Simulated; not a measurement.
# Nb2P5: properties at the relaxed cell

One table from this session's results is given with a row withheld; the runs are named, their logs left out.

Program: an electronic-structure code. Level of theory: DFT PBE, scalar-relativistic, plane waves, PAW. These are calculated values, not measurements.

## The structure to begin with

The structure is orthorhombic, space group Pnma (No. 62). Conventional cell: a = 16.823 Å, b = 3.358 Å, c = 7.938 Å, α = 90.00°, β = 90.00°, γ = 90.00°. Around Nb (site symmetry m) lie 8 P at 2.50 to 2.67 Å. Nb (site symmetry m) is surrounded by 8 P at 2.53 to 2.69 Å. P (site symmetry m) has 5 Nb at 2.64 to 2.69 Å in its first shell of neighbours. Around P (site symmetry m) lie 5 Nb at 2.62 to 2.66 Å. Around P (site symmetry m) lie 3 P at 2.18 to 2.25 Å and 1 Nb at 2.53 Å. P (site symmetry m) is surrounded by 2 P at 2.18 to 2.22 Å and 2 Nb at 2.50 Å. P (site symmetry m) is surrounded by 3 P at 2.22 to 2.64 Å and 3 Nb at 2.57 to 2.61 Å.

As a file:

```
Nb P
1.0
    16.82327    0.00000    0.00000
     0.00000    3.35801    0.00000
     0.00000    0.00000    7.93790
Nb P
8 20
Direct
  0.77386 0.25000 0.32689
  0.22614 0.75000 0.67311
  0.72614 0.75000 0.82689
  0.27386 0.25000 0.17311
  0.59527 0.25000 0.33546
  0.40473 0.75000 0.66454
  0.90473 0.75000 0.83546
  0.09527 0.25000 0.16454
  0.68559 0.75000 0.15184
  0.31441 0.25000 0.84816
  0.81441 0.25000 0.65184
  0.18559 0.75000 0.34816
  0.81542 0.25000 0.00496
  0.18458 0.75000 0.99504
  0.68458 0.75000 0.50496
  0.31542 0.25000 0.49504
  0.04052 0.25000 0.46147
  0.95948 0.75000 0.53853
  0.45948 0.75000 0.96147
  0.54052 0.25000 0.03853
  0.38420 0.75000 0.18447
  0.61580 0.25000 0.81553
  0.11580 0.25000 0.68447
  0.88420 0.75000 0.31553
  0.97824 0.75000 0.11946
  0.02176 0.25000 0.88054
  0.52176 0.25000 0.61946
  0.47824 0.75000 0.38054
```

It goes back to an entry of the Materials Project.

This cell was relaxed beforehand with the same method: volume 16.02 Å³/atom, gap on the mesh none (metal).

Set-up of the first run:

The input, input.yaml:

```yaml
crystal:
  lattice:
    - [16.8232733929, 0.0, 0.0]
    - [0.0, 3.3580110572, 0.0]
    - [0.0, 0.0, 7.9379020445]
  atoms:
    - { symbol: Nb, position: [0.7738618238, 0.25, 0.3268872576] }
    - { symbol: Nb, position: [0.2261381762, 0.75, 0.6731127424] }
    - { symbol: Nb, position: [0.7261381762, 0.75, 0.8268872576] }
    - { symbol: Nb, position: [0.2738618238, 0.25, 0.1731127424] }
    - { symbol: Nb, position: [0.5952707691, 0.25, 0.3354590451] }
    - { symbol: Nb, position: [0.4047292309, 0.75, 0.6645409549] }
    - { symbol: Nb, position: [0.9047292309, 0.75, 0.8354590451] }
    - { symbol: Nb, position: [0.0952707691, 0.25, 0.1645409549] }
    - { symbol: P, position: [0.6855856122, 0.75, 0.1518398721] }
    - { symbol: P, position: [0.3144143878, 0.25, 0.8481601279] }
    - { symbol: P, position: [0.8144143878, 0.25, 0.6518398721] }
    - { symbol: P, position: [0.1855856122, 0.75, 0.3481601279] }
    - { symbol: P, position: [0.8154175269, 0.25, 0.0049583968] }
    - { symbol: P, position: [0.1845824731, 0.75, 0.9950416032] }
    - { symbol: P, position: [0.6845824731, 0.75, 0.5049583968] }
    - { symbol: P, position: [0.3154175269, 0.25, 0.4950416032] }
    - { symbol: P, position: [0.0405218898, 0.25, 0.4614681623] }
    - { symbol: P, position: [0.9594781102, 0.75, 0.5385318377] }
    - { symbol: P, position: [0.4594781102, 0.75, 0.9614681623] }
    - { symbol: P, position: [0.5405218898, 0.25, 0.0385318377] }
    - { symbol: P, position: [0.3841961, 0.75, 0.184474128] }
    - { symbol: P, position: [0.6158039, 0.25, 0.815525872] }
    - { symbol: P, position: [0.1158039, 0.25, 0.684474128] }
    - { symbol: P, position: [0.8841961, 0.75, 0.315525872] }
    - { symbol: P, position: [0.9782390101, 0.75, 0.1194568039] }
    - { symbol: P, position: [0.0217609899, 0.25, 0.8805431961] }
    - { symbol: P, position: [0.5217609899, 0.25, 0.6194568039] }
    - { symbol: P, position: [0.4782390101, 0.75, 0.3805431961] }
basis:
  ecutwfc: 420
kpoints:
  mp_grid: { grid: [2, 10, 6] }
hamiltonian:
  xc: pbesol
scf:
  occupations: { method: gaussian, width: 0.1 }
output:
  forces: true
  stress: true
  eigenvalues: true
relax:
  adjacent_minimum: "off"
  f_tol: 0.005
  max_steps: 50
  cell: { stress_tol: 0.05 }
```

The run is started by

```sh
> dft run input.yaml --threads 8 --pin off --max-ram 22528MiB --backend cpu --events-out ev --progress --plain --runs-dir out
```

Steps of the session up to this table: Relaxing with PBEsol; Relaxing with PBE+D3(BJ); Relaxing with LDA; The cell under r2SCAN.

One of the session's tables, all rows but one given; the rest of the session is left out.

It belongs to the step «One structure, several functionals». 

```
functional   a (Å)  b (Å)  c (Å)  volume (Å³/atom)
       PBE  16.823  3.358  7.938             16.02
    PBEsol  16.696  3.306  7.865             15.50
PBE+D3(BJ)       ?      ?      ?                 ?
       LDA  16.612  3.291  7.825             15.28
    r2SCAN  16.735  3.385  7.917             16.02
```

Q: Estimate the row for PBE+D3(BJ) from the others.

The run gave: a (Å): 16.657; b (Å): 3.297; c (Å): 7.850; volume (Å³/atom): 15.40. In the column «a (Å)» it lies between LDA (16.612) and PBEsol (16.696).

Wall times with 28 atoms in the input, where recorded: PBEsol cell relaxation, 5.9 min; PBE+D3(BJ) cell relaxation, 6.3 min; LDA cell relaxation, 6.5 min; PBE cell relaxation, 6.8 min; r2SCAN cell relaxation, 13 min. They ran on 8 threads of Intel Xeon at 2.5 GHz (Skylake/Cascade Lake). Each time covers all that its run computed. The hosts were shared with other jobs. The program was a development build.
